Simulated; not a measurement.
# Tb2Se3: one candidate of a structure search

The task: take a trial cell of Tb2Se3 to zero force and stress.

Method: DFT PBE, scalar-relativistic, plane waves, PAW; 4f electrons in the core of a trivalent norm-conserving potential.

### 1 Starting point

It takes space group P-6m2 (No. 187, hexagonal). The conventional cell has a = 4.390 Å, b = 4.390 Å, c = 8.805 Å, α = 90.00°, β = 90.00°, γ = 120.00°. Around Tb (site symmetry -6m2) lie 3 Tb at 2.53 Å and 2 Se at 2.89 Å. Tb (site symmetry -6m2) has 3 Tb at 2.53 Å in its first shell of neighbours. Se (site symmetry -6m2) is surrounded by 6 Se at 2.95 Å.

Coordinates:

```
CELL_PARAMETERS angstrom
4.39032 0.00000 0.00000
-2.19516 3.80213 0.00000
0.00000 0.00000 8.80478
ATOMIC_POSITIONS crystal
Tb 0.66667 0.33333 0.50000
Tb 0.00000 0.00000 0.50000
Se 0.66667 0.33333 0.82811
Se 0.66667 0.33333 0.17189
Se 0.33333 0.66667 0.00000
```

The cell is invented: random cell by space group and Wyckoff sites (P-6m2, No. 187). Lengths come from tabulated atomic sizes and are only a guess.

### 2 The guess as it stands, on a coarse mesh

File input.yaml:

```yaml
crystal:
  lattice:
    - [4.39032325, 0.0, 0.0]
    - [-2.19516163, 3.80213147, 0.0]
    - [0.0, 0.0, 8.80478142]
  atoms:
    - { symbol: Tb, position: [0.66666667, 0.33333333, 0.5] }
    - { symbol: Tb, position: [0.0, 0.0, 0.5] }
    - { symbol: Se, position: [0.66666667, 0.33333333, 0.82810692] }
    - { symbol: Se, position: [0.66666667, 0.33333333, 0.17189308] }
    - { symbol: Se, position: [0.33333333, 0.66666667, 0.0] }
basis:
  ecutwfc: 690
kpoints:
  mp_grid: { grid: [6, 6, 2] }
hamiltonian:
  xc: pbe
  pseudopotentials:
    kind: paw
    paw: { Tb: "pseudopotentials/pbe/nc/lanthanide_3plus/Tb.nc.paw" }
scf:
  occupations: { method: gaussian, width: 0.1 }
  lower_state_search: "off"
output:
  forces: true
  stress: true
  eigenvalues: true
```

The run is started by

```bash
dft run input.yaml --threads 1 --pin off --max-ram 2560MiB --backend cpu --events-out ev --progress --plain --runs-dir out
```

Output, shortened:

```text
Warning: RAYON_NUM_THREADS=1 ignored (pool sized by the plan → 1); use --threads N
Tb: read from a norm-conserving record beside PAW files; such a site has no one-centre terms, and under a hybrid no exact exchange with its core (scaled_semilocal), whatever hamiltonian.pseudopotentials.frozen_core_exchange says
[...]
Pseudopotentials: kind: paw
Pseudopotential: Tb, nc, valence charge 11, recommended cutoff 680.284656 eV (normal), <dir>
Pseudopotential: Se, paw, valence charge 16, recommended cutoff 420 eV (normal), Se.paw
Functional definition: PBE
[...]
Crystal: 5 atoms, lattice volume = 146.975 Å³
Basis set: ecut = 690 eV, 6049 PW (Γ), exchange–correlation on 80×80×160 points (8 copies of the dense FFT grid, shifted against one another)
[...]
SCF converged after 10 iterations
Free energy (F): -18723.086796 eV
[...]
E sigma→0 (E₀):  -18723.069732 eV
Entropy (-TS):   -0.034129 eV (-6.826 meV/atom)
Fermi energy:    7.986110 eV
[...]
--- Forces (eV/Å), atoms counted from 1 ---
  atom   1  Tb    -0.00000000     0.00000000    -0.00000000
  atom   2  Tb     0.00000000    -0.00000000     0.00000000
  atom   3  Se     0.00000000     0.00000000    -1.76670445
  atom   4  Se    -0.00000000     0.00000000     1.76670445
  atom   5  Se     0.00000000    -0.00000000     0.00000000
[...]
--- Stress (GPa, compression-positive) ---
        7.358407       0.000000      -0.000000
        0.000000       7.358407      -0.000000
       -0.000000      -0.000000      -6.882486
  P = ⅓ Tr σ = 2.6114 GPa (26.114 kbar)
--- Band table (eV; the first three rows and the last of 14) ---
[...]
```

It took 29 s on 1 thread of Intel Xeon at 2.50GHz (Skylake/Cascade Lake), shared host; peak memory 0.49 GiB.

The probe gives pressure 2.6 GPa, largest force 1.77 eV/Å, gap on this mesh none (metal). A cheap, loose relaxation comes first.

[end of part 1 of 3]
